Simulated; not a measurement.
# ThAs2 (UAs2 type): exact exchange against the cheap answer, part 4 of 4

Aim: see how the gap and pressure of ThAs2 (UAs2 type) move with the amount and range of exact exchange, and what each run costs.

DFT at several levels, plane waves, PAW.

### 5 HSE06 form (fraction 0.45, screening 0.3 Å⁻¹)

The input, input.yaml:

```yaml
crystal:
  lattice:
    - [4.114425948, 0.0, 0.0]
    - [0.0, 4.114425948, 0.0]
    - [0.0, 0.0, 8.4569213186]
  atoms:
    - { symbol: Th, position: [0.5, 0.0, 0.2825669516] }
    - { symbol: Th, position: [0.0, 0.5, 0.7174330484] }
    - { symbol: As, position: [0.5, 0.0, 0.6414480744] }
    - { symbol: As, position: [0.0, 0.5, 0.3585519256] }
    - { symbol: As, position: [0.0, 0.0, 0.0] }
    - { symbol: As, position: [0.5, 0.5, 0.0] }
basis:
  ecutwfc: 420
  ecutrho_ratio: 4
kpoints:
  mp_grid: { grid: [4, 4, 2] }
hamiltonian:
  xc: { preset: hse06, exx: { coeff: 0.45, omega: 0.3 } }
scf:
  occupations: { method: gaussian, width: 0.05 }
  n_extra_bands: 18
output:
  forces: true
  stress: true
  eigenvalues: true
  populations: true
  hubbard: { sites: [{ species: Th, l: f }] }
  dos: { projected: true, de: 0.02 }
```

The run is started by

```sh
$ dft run input.yaml --threads 8 --pin off --max-ram 12288MiB --backend cpu --events-out ev --progress --plain --runs-dir out
```

The log of the run:

```text
Warning: output.stress: scf.convergence.dr2_threshold = 1e-7 eV (the SCF's general default) is looser than the 6e-10 eV advised for a printed stress (1e-10 eV for each atom of the cell: 6). What an SCF threshold leaves in a stress goes as its square root, and in the free energy as the threshold itself, and one threshold admits the most on a small cell: of the crystals measured, under no hybrid functional and no lock of the moments, on runs that ended without the residual-converged pass, on stresses that held no estimate of that error, the worst erred by over 100 MPa in a component at 1e-7 eV an atom and by under 5 at 1e-10. Set scf.convergence.dr2_threshold to 6e-10 eV or tighter. The threshold is an SCF's pass mark: one that does not reach it within its budget of iterations ends unconverged, or closes short of it on a stop that the run arms, and scf.convergence.dr2_threshold's page says what that costs each kind of run
Warning: output.stress: scf.exx.energy_threshold = 1e-6 eV is looser than the 6e-8 eV advised for a stress under a hybrid functional (1e-8 eV for each atom of the cell: 6). Every SCF of the exchange loop can meet its threshold on dr2 while the loop round them stops early: no threshold on dr2 bounds what that leaves in the stress. Set scf.exx.energy_threshold to 6e-8 eV or tighter. The threshold is the loop's pass mark: a loop that does not reach it within its budget of cycles ends unconverged, and scf.exx.energy_threshold's page has the law
Warning: RAYON_NUM_THREADS=8 ignored (pool sized by the plan → 8); use --threads N
Th: projections on atomic orbitals take those of the free atom [Xe 4f14 5d10] 5f0 6s2 6p6 6d2 7s2, of charge +0.00 (hamiltonian.pseudopotentials.projection_atoms); the dataset's partial waves leave at most 9.8e-5 of an orbital's norm unspanned inside its sphere
scf.n_extra_bands = 18 over 42 filled bands (N_el = 84.0): the run solves 60 bands
Engine: dft, aarch64-unknown-linux-gnu
Pseudopotentials: kind: paw
Pseudopotential: Th, paw, valence charge 12, recommended cutoff 420 eV (normal), Th.paw
Pseudopotential: As, paw, valence charge 15, recommended cutoff 420 eV (normal), As.paw
Functional definition: unnamed
  parameter a_1 = 0.45
  parameter omega_1 = 0.3/angstrom
  exchange = pbe_x + (-a_1)*pbe_x_sr(omega_1) + a_1*exact_x_sr(omega_1)
  correlation = pbe_c
Crystal: 6 atoms, lattice volume = 143.163 Å³
Basis set: ecut = 420 eV, 2797 PW (Γ), exchange–correlation on 60×60×120 points (8 copies of the dense FFT grid, shifted against one another)
Bands: 60, of which v1, the nominal top of the filled ones, is band 42 counted from 1 (41 counted from 0)
Symmetry: 16 space group operations
Space group: P4/nmm (ITA 129), of the structure as read, at distance tolerance 5.2e-5 Å
k-points: 12 of 32
Non-local potential: Th, projectors of the file, l = 0: 3, l = 1: 2, l = 2: 2, l = 3: 3
Non-local potential: As, projectors of the file, l = 0: 2, l = 1: 2, l = 2: 3, l = 3: 1
PAW form: soft (Blöchl's): semilocal exchange-correlation on the pseudo side does not see the compensation charge
PAW frozen core: Th, regenerated for the run's functional, and the local potential with it (the file was generated under x = pbe(κ = 0.804, μ = 0.2195149727645171), c = pbe(β = 0.06672455060314922))
PAW frozen core: As, regenerated for the run's functional, and the local potential with it (the file was generated under x = pbe(κ = 0.804, μ = 0.2195149727645171), c = pbe(β = 0.06672455060314922))
PAW one-centre angular grid: Th, 590 points (default); XC on 64 Gauss nodes
PAW one-centre angular grid: As, 590 points (default); XC on 64 Gauss nodes
Initial density: superposition of atomic densities (neutral atoms: chi_scale 0, normalization atom), corrected by the library's trained network
Initial wavefunctions: pseudopotential atomic-orbital guess
Functional: x = pbe(κ = 0.804, μ = 0.2195149727645171), c = pbe(β = 0.06672455060314922), warm-up for x = pbe(κ = 0.804, μ = 0.2195149727645171) + 0.45 (exact − pbe) at short range (hse, ω = 0.3 Å⁻¹), c = pbe(β = 0.06672455060314922)
SCF iter   1: F=—  HF=-45898.225340 eV  |F-HF|=—  |Δ(HF+E_count)|=         —  Δρ=5.73e-3  dr2=2.57e-2  ethr=1.77e-3  ⟨swp⟩=5.2  Hψ=2928  notcnv=0
preconditioner: auto → none  [insulator: Δε(μ)=0.091 eV  Ē_g=10.947 eV  σ=0.050 eV  W_gap=0.80  n_scr=38 (ndim 8)  ℏωp=19.6 eV  f_vac=0.000  D(μ)=2.47/eV (n_scr^D=16)]
SCF iter   2: F=—  HF=-45898.234515 eV  |F-HF|=—  |Δ(HF+E_count)|=   9.18e-3  Δρ=2.85e-3  dr2=3.90e-3  ethr=3.05e-5  ⟨swp⟩=3.6  Hψ=1612  notcnv=0  defer=2
SCF iter   3: F=—  HF=-45898.239002 eV  |F-HF|=—  |Δ(HF+E_count)|=   4.49e-3  Δρ=1.04e-3  dr2=1.91e-3  ethr=4.64e-6  ⟨swp⟩=4.1  Hψ=1630  notcnv=0
SCF iter   4: F=—  HF=-45898.239437 eV  |F-HF|=—  |Δ(HF+E_count)|=   4.36e-4  Δρ=3.12e-4  dr2=3.91e-4  ethr=2.27e-6  ⟨swp⟩=3.9  Hψ=1446  notcnv=0
iter 5 solved again at ethr=2.33e-8 eV; its pass at ethr=4.66e-7 eV (dr2=1.95e-5 eV) is discarded
SCF iter   5: F=—  HF=-45898.239443 eV  |F-HF|=—  |Δ(HF+E_count)|=   5.40e-6  Δρ=9.08e-5  dr2=1.82e-5  ethr=2.33e-8  ⟨swp⟩=4.0  Hψ=3079  notcnv=0
SCF iter   6: F=—  HF=-45898.239445 eV  |F-HF|=—  |Δ(HF+E_count)|=   2.09e-6  Δρ=1.43e-5  dr2=1.13e-7  ethr=2.16e-8  ⟨swp⟩=3.0  Hψ=1347  notcnv=0
SCF iter   7: F=—  HF=-45898.239445 eV  |F-HF|=—  |Δ(HF+E_count)|=   3.02e-7  Δρ=4.04e-6  dr2=2.20e-8  ethr=1.34e-10  ⟨swp⟩=5.2  Hψ=2353  notcnv=0
SCF iter   8: F=—  HF=-45898.239445 eV  |F-HF|=—  |Δ(HF+E_count)|=   4.86e-9  Δρ=1.46e-6  dr2=1.54e-9  ethr=2.62e-11  ⟨swp⟩=3.6  Hψ=1524  notcnv=0
SCF iter   9: F=-45898.239445 eV  HF=-45898.239445 eV  |F-HF|=1.60e-10  |Δ(HF+E_count)|=  7.06e-10  Δρ=2.13e-7  dr2=1.67e-10  ethr=1.83e-12  ⟨swp⟩=4.3  Hψ=1586  notcnv=0
SCF 1 converged in 9 iterations: F = -45898.239445 eV  dr2 = 1.67e-10
Initial density: handed on by an earlier stage of this run
Initial wavefunctions: those handed on with the density
Functional: x = pbe(κ = 0.804, μ = 0.2195149727645171) + 0.45 (exact − pbe) at short range (hse, ω = 0.3 Å⁻¹), c = pbe(β = 0.06672455060314922)
Exchange kernel: α = 0.4500, screened, ω = 0.3000 Å⁻¹, Wigner–Seitz truncation, v(0) = 502.5648 eV·Å³, q-mesh 4×4×2, nearest image of the exchange supercell L = 16.46 Å, pair-density grid 24×24×45, without the augmentation charges, whose exchange is taken in its separable form by FFT convolution over the k-point mesh (sized by the pseudopotential files, 30×30×60 at the most), smooth part of the exact exchange by density-matrix convolution
Frozen-core exchange: fock
[... 2 lines left out ...]
eigensolver tolerance schedule calibrated: the retry pair's looser diagonalisation under-reported the residual by θ = 0.31 (0.13/decade); ethr = c·dr2/N_el runs at the constant in force after the calibration composes with the one it found (an armed cap, an earlier calibration), c = 5.9e-2
preconditioner: auto → Kerker (q_TF=auto, 2.496 Å⁻¹)  [metal: Δε(μ)=0.033 eV  Ē_g=10.087 eV  σ=0.050 eV  W_gap=0.36  n_scr=38 (ndim 8)  ℏωp=16.4 eV  f_vac=0.000  D(μ)=5.48/eV (n_scr^D=46)]
[... 9 lines left out ...]
SCF 2 stopped early in 10 iterations: F = -45916.081098 eV  dr2 = 4.97e-6
  Residual-converged pass: ⟨swp⟩=4.0  Hψ=2001  notcnv=0  max |occ|·‖R‖ = 6.5e-6 eV (tolerance 6.7e-6 eV)  dr2=4.96e-6  dr2_onsite=7.65e-6  max |Δocc| = 1.7e-8
hybrid outer 1: dexx = +1.433e-1 eV, tail = 1.57e-3 eV
Exchange kernel: α = 0.4500, screened, ω = 0.3000 Å⁻¹, Wigner–Seitz truncation, v(0) = 502.5648 eV·Å³, q-mesh 4×4×2, nearest image of the exchange supercell L = 16.46 Å, pair-density grid 24×24×45, without the augmentation charges, whose exchange is taken in its separable form by FFT convolution over the k-point mesh (sized by the pseudopotential files, 30×30×60 at the most), smooth part of the exact exchange by density-matrix convolution
Frozen-core exchange: fock
[... 1 line left out ...]
preconditioner: auto → Kerker (q_TF=auto, 2.496 Å⁻¹)  [metal: Δε(μ)=0.015 eV  Ē_g=9.609 eV  σ=0.050 eV  W_gap=0.16  n_scr=38 (ndim 8)  ℏωp=16.4 eV  f_vac=0.000  D(μ)=5.71/eV (n_scr^D=46)]
[... 5 lines left out ...]
SCF iter   7: F=—  HF=-45916.084486 eV  |F-HF|=—  |Δ(HF+E_count)|=   7.60e-8  Δρ=9.11e-6  dr2=6.78e-7  ethr=5.85e-10  ⟨swp⟩=5.5  Hψ=1466  notcnv=0  defer=22
SCF iter   8: F=—  HF=-45916.084486 eV  |F-HF|=—  |Δ(HF+E_count)|=   1.60e-8  Δρ=3.61e-6  dr2=8.63e-8  ethr=5.85e-10  ⟨swp⟩=5.2  Hψ=1367  notcnv=0  defer=23
SCF iter   9: F=—  HF=-45916.084486 eV  |F-HF|=—  |Δ(HF+E_count)|=   8.52e-9  Δρ=9.31e-7  dr2=2.73e-9  ethr=9.30e-11  ⟨swp⟩=6.2  Hψ=1863  notcnv=0  defer=21
SCF iter  10: F=-45916.084486 eV  HF=-45916.084486 eV  |F-HF|=4.37e-10  |Δ(HF+E_count)|=  2.91e-10  Δρ=3.42e-7  dr2=4.95e-10  ethr=2.45e-12  ⟨swp⟩=6.1  Hψ=2254  notcnv=0  defer=10
SCF 3 converged in 10 iterations: F = -45916.084486 eV  dr2 = 4.95e-10
  Residual-converged pass: ⟨swp⟩=3.1  Hψ=1678  notcnv=0  max |occ|·‖R‖ = 2.5e-7 eV (tolerance 2.7e-7 eV)  dr2=4.99e-10  dr2_onsite=8.03e-11  max |Δocc| = 2.0e-13
hybrid outer 2: dexx = +2.353e-5 eV, tail = 1.22e-6 eV, Δε = 8.77e-3 eV (about 4.87e-4 eV left of the loop's levels), ΔF = 3.15e-3 eV/Å (tail 2.16e-3)
Exchange kernel: α = 0.4500, screened, ω = 0.3000 Å⁻¹, Wigner–Seitz truncation, v(0) = 502.5648 eV·Å³, q-mesh 4×4×2, nearest image of the exchange supercell L = 16.46 Å, pair-density grid 24×24×45, without the augmentation charges, whose exchange is taken in its separable form by FFT convolution over the k-point mesh (sized by the pseudopotential files, 30×30×60 at the most), smooth part of the exact exchange by density-matrix convolution
Frozen-core exchange: fock
SCF iter   1: F=—  HF=-45916.084489 eV  |F-HF|=—  |Δ(HF+E_count)|=         —  Δρ=6.57e-6  dr2=2.98e-7  ethr=7.26e-9  ⟨swp⟩=10.0  Hψ=2034  notcnv=0
preconditioner: auto → Kerker (q_TF=auto, 2.496 Å⁻¹)  [metal: Δε(μ)=0.014 eV  Ē_g=9.606 eV  σ=0.050 eV  W_gap=0.16  n_scr=38 (ndim 8)  ℏωp=16.4 eV  f_vac=0.000  D(μ)=5.73/eV (n_scr^D=46)]
SCF iter   2: F=—  HF=-45916.084489 eV  |F-HF|=—  |Δ(HF+E_count)|=   3.24e-8  Δρ=6.15e-6  dr2=3.31e-7  ethr=2.62e-10  ⟨swp⟩=5.8  Hψ=1529  notcnv=0  defer=12
SCF iter   3: F=—  HF=-45916.084489 eV  |F-HF|=—  |Δ(HF+E_count)|=   6.96e-9  Δρ=5.15e-6  dr2=2.67e-7  ethr=2.62e-10  ⟨swp⟩=5.4  Hψ=1346  notcnv=0  defer=16
SCF iter   4: F=—  HF=-45916.084489 eV  |F-HF|=—  |Δ(HF+E_count)|=   4.02e-8  Δρ=2.41e-6  dr2=3.78e-8  ethr=2.62e-10  ⟨swp⟩=6.0  Hψ=1530  notcnv=0  defer=14
SCF iter   5: F=—  HF=-45916.084489 eV  |F-HF|=—  |Δ(HF+E_count)|=   2.50e-8  Δρ=8.70e-7  dr2=2.32e-9  ethr=1.10e-11  ⟨swp⟩=6.1  Hψ=1893  notcnv=0  defer=17
SCF iter   6: F=-45916.084489 eV  HF=-45916.084489 eV  |F-HF|=3.06e-10  |Δ(HF+E_count)|=  7.28e-12  Δρ=2.96e-7  dr2=2.94e-10  ethr=1.64e-12  ⟨swp⟩=5.8  Hψ=1708  notcnv=0  defer=20
SCF 4 converged in 6 iterations: F = -45916.084489 eV  dr2 = 2.94e-10
  Residual-converged pass: ⟨swp⟩=3.0  Hψ=1722  notcnv=0  max |occ|·‖R‖ = 2.7e-7 eV (tolerance 2.7e-7 eV)  dr2=2.99e-10  dr2_onsite=1.17e-10  max |Δocc| = 7.5e-13
hybrid outer 3: dexx = +7.384e-8 eV, tail = 2.12e-9 eV, Δε = 3.64e-4 eV (about 2.68e-5 eV left of the loop's levels), ΔF = 2.34e-4 eV/Å (tail 1.22e-4)
hybrid SCF converged: 3 outer / 26 inner (+9 warm-up), last move |dexx| = 7.38e-8 eV, tail = 2.12e-9 eV
Stability not checked: this state was not tested for a lower state beside it, because the functional holds exact exchange (a hybrid, or Hartree-Fock), whose exchange loop this test does not read (fock_operator; see scf.lower_state_search)
Free energy (F): -45916.084489 eV
Frozen-core exchange: fock
Harris-Foulkes:  -45916.084489 eV  (|F-HF|=3.06e-10)
Internal energy: -45916.077332 eV  (E = F + TS)
E sigma→0 (E₀):  -45916.080910 eV
Entropy (-TS):   -0.007157 eV (-1.193 meV/atom)
Fermi energy:    12.979174 eV
--- Per-component energies (eV) ---
  E_band       = -1137.220256
  E_kinetic    = 856.373272
  E_local      = -7412.588139  (includes V_loc(G=0)·N_el)
  E_nonlocal   = -2381.142319
  E_hartree    = 3988.709729
  E_xc         = -718.882152
  E_vxc        = -452.018554  (∫ρ·V_xc dr)
  E_exx        = -497.116974  (= α·E_x^exact, valence–valence)
  E_paw        = -31322.035654  (= ΣΔE_a)
  E_vpaw       = 1268.970098  (= ΣTr[D̂ρ^β])
  E_aug_tail   = 0.000034  (compensation charges beyond the density's cutoff)
  E_ewald      = -8422.947506
  E_core_change = -6.447622  (= ΣΔE_core)
  E_smearing   = -0.007157  (= −TS)
  E_closure    = -0.000001  (closes the sum)
  Σ components = -45916.084489   (vs F -45916.084489, Δ=0.00e0)
--- Forces (eV/Å), atoms counted from 1 ---
  atom   1  Th     0.00000000     0.00000000     0.00028008
  atom   2  Th    -0.00000000     0.00000000    -0.00028008
  atom   3  As     0.00000000     0.00000000    -0.08147519
  atom   4  As     0.00000000     0.00000000     0.08147519
  atom   5  As     0.00000000     0.00000000     0.00000000
  atom   6  As     0.00000000     0.00000000     0.00000000
  max |Σ_I F_I| component: 0.00e0 eV/Å
--- Stress (GPa, compression-positive) ---
       -2.283423       0.000000       0.000000
        0.000000      -2.283423       0.000000
        0.000000       0.000000       1.227734
  P = ⅓ Tr σ = -1.1130 GPa (-11.130 kbar)
--- Band table (eV; the first three rows and the last of 12) ---
  k-point 0: bands = ["-30.9733", "-30.9667", "-29.3671", "-29.3399", "-29.3098", "-29.2945", "-29.2072", "-29.2072", "-29.1927", "-29.1927", "-29.1711", "-29.1453", "-27.7398", "-27.7382", "-27.7246", "-27.7246", "-27.7225", "-27.7225", "-27.7015", "-27.7002", "-27.6901", "-27.6893", "-7.4794", "-6.9304", "-6.7839", "-6.7839", "-6.7159", "-6.7159", "-1.9957", "0.9715", "1.0125", "3.6652", "8.0802", "8.7463", "8.7463", "9.3355", "10.5381", "11.2733", "11.2733", "12.4628", "12.4628", "12.7129", "13.9139", "15.5092", "15.5092", "15.6173", "15.6939", "16.0486", "16.6139", "16.7572", "16.7572", "16.9747", "17.3648", "17.5705", "17.7281", "17.9126", "17.9126", "17.9406", "18.3557", "18.3557"]
  k-point 1: bands = ["-30.9727", "-30.9673", "-29.3671", "-29.3399", "-29.3098", "-29.2945", "-29.2072", "-29.2072", "-29.1927", "-29.1927", "-29.1711", "-29.1453", "-27.7398", "-27.7383", "-27.7246", "-27.7246", "-27.7225", "-27.7225", "-27.7015", "-27.7001", "-27.6902", "-27.6893", "-7.2534", "-7.2024", "-6.7695", "-6.7695", "-6.7306", "-6.7306", "-1.6633", "0.2955", "1.2355", "3.6666", "8.3601", "8.7816", "8.7816", "10.2447", "10.3973", "11.1459", "11.1459", "11.9880", "12.5549", "12.5549", "13.4948", "14.5047", "15.6113", "15.6113", "16.1185", "16.3283", "16.4556", "16.4556", "16.4826", "17.1636", "17.7388", "17.7902", "17.8355", "17.8535", "18.1962", "18.1962", "18.5327", "18.5327"]
  k-point 2: bands = ["-30.9622", "-30.9576", "-29.3567", "-29.3352", "-29.3140", "-29.3053", "-29.2051", "-29.2047", "-29.1948", "-29.1945", "-29.1672", "-29.1490", "-27.7402", "-27.7392", "-27.7243", "-27.7240", "-27.7229", "-27.7226", "-27.7016", "-27.7006", "-27.6895", "-27.6889", "-7.3439", "-7.1966", "-7.1401", "-6.9218", "-6.7207", "-6.6721", "-1.3080", "1.4561", "1.6561", "2.3155", "7.5113", "9.3634", "9.5218", "9.8209", "9.8314", "10.5378", "10.5688", "11.0080", "11.5535", "13.5296", "13.9915", "14.5219", "14.5795", "15.2763", "15.6956", "16.5698", "16.6510", "17.0462", "17.1941", "17.5390", "17.5867", "17.6898", "17.8664", "17.9670", "18.0457", "18.1852", "18.5261", "18.5983"]
  k-point 11: bands = ["-30.9341", "-30.9341", "-29.3337", "-29.3337", "-29.3238", "-29.3238", "-29.2074", "-29.2074", "-29.1912", "-29.1912", "-29.1557", "-29.1557", "-27.7399", "-27.7399", "-27.7251", "-27.7251", "-27.7224", "-27.7224", "-27.6957", "-27.6957", "-27.6877", "-27.6877", "-7.2871", "-7.2871", "-7.2503", "-7.2503", "-6.9375", "-6.9375", "0.8672", "0.8672", "1.0980", "1.0980", "6.4581", "6.4581", "9.1977", "9.1977", "10.3879", "10.3879", "11.6007", "11.6007", "12.0892", "12.0892", "16.3080", "16.3080", "16.5336", "16.5336", "17.0691", "17.0691", "17.4835", "17.4835", "17.6096", "17.6096", "17.6790", "17.6790", "18.0011", "18.0011", "18.6700", "18.6700", "18.7329", "18.7329"]
--- Löwdin populations: 6 sites ---
  site symbol       q [e]
     0     Th     11.5822
     1     Th     11.5822
     2     As     15.3159
     3     As     15.3159
     4     As     15.0193
     5     As     15.0193
  spilling = 0.001968 (of n_electrons = 84.000000)
--- Occupation matrices: 2 shells (Löwdin-built; ε = 2.00e-2, provisional) ---
  Th0 f_5F: site group C4v (4mm)
  Th0 f_5F -      Tr n = 0.2266  λ = 0.019 0.019 0.025 0.027 0.033 0.052 0.052  [7× z3 0.14 E(0.57)]
  Th1 f_5F: site group C4v (4mm)
  Th1 f_5F -      Tr n = 0.2266  λ = 0.019 0.019 0.025 0.027 0.033 0.052 0.052  [7× z3 0.14 E(0.57)]
  Tr n, λ and their labels are of the run-group-symmetrised matrices; stabiliser: 32 of 32 elements of G0×{1,Θ} (closed), max defect 1.5e-16 at τ = 4.2e-3
```

Run time: 29 s. Hardware: 8 threads of Arm Neoverse V1, shared host; peak memory 2.4 GiB.

Read off: volume 23.860 Å³/atom, pressure -1.11 GPa, a metal on this mesh.

Counts of states by energy window, in eV from the Fermi level:

```
from  to  total  As 4p  Th 5f  Th 6d
  -7  -6   0.06   0.04   0.00   0.01
  -6  -5   1.99   1.42   0.03   0.31
  -5  -4   2.02   1.36   0.03   0.35
  -4  -3   4.53   2.91   0.08   1.14
  -3  -2   5.18   3.26   0.16   1.47
  -2  -1   4.03   2.69   0.30   0.83
  -1   0   2.11   1.51   0.22   0.25
   0   1   1.30   0.82   0.16   0.21
   1   2   1.58   0.65   0.30   0.45
   2   3   3.77   0.74   0.96   1.60
   3   4   5.76   0.53   2.66   1.86
```

### 6 All levels side by side

The summary covers parts 1 to 4.

| level | exact exchange | gap on the mesh (eV) | change of gap (eV) | pressure (GPa) | wall time | CPU time |
| --- | --- | --- | --- | --- | --- | --- |
| PBE | 0.00 | metal | 0 | 1.0 | 1.5 s | 9.8 s |
| LC-ωPBE | by range | metal | 0 | -2.8 | 77 s | 8.3 min |
| ωPBEh | 0.25 | metal | 0 | 0.8 | 23 s | 2.5 min |
| HSE06 form (fraction 0.45, screening 0.3 Å⁻¹) | 0.45 | metal | 0 | -1.1 | 29 s | 3.3 min |

Changes count from PBE. Times are on 8 threads of Arm Neoverse V1, shared host; the hybrid runs also made densities of states.

Every hybrid shown leaves the cell metallic on this mesh. The pressure spans -2.8 to 1.0 GPa, negative where a level wants a smaller cell on this coarse mesh, whose own error is in all of them. «metal» means no gap on the mesh; bands that overlap can still move apart without opening one. The median run with exact exchange took 20 times the CPU time of the cheap one. Gaps are over this coarse mesh alone, and total energies of different levels can't be compared. Spin–orbit coupling is left out, though the cell holds Th; in elements this heavy it can shift levels and gaps by tenths of an eV. The program warned that the SCF threshold is loose for the stress of this hybrid run. For a metal under a hybrid functional this mesh is coarse.
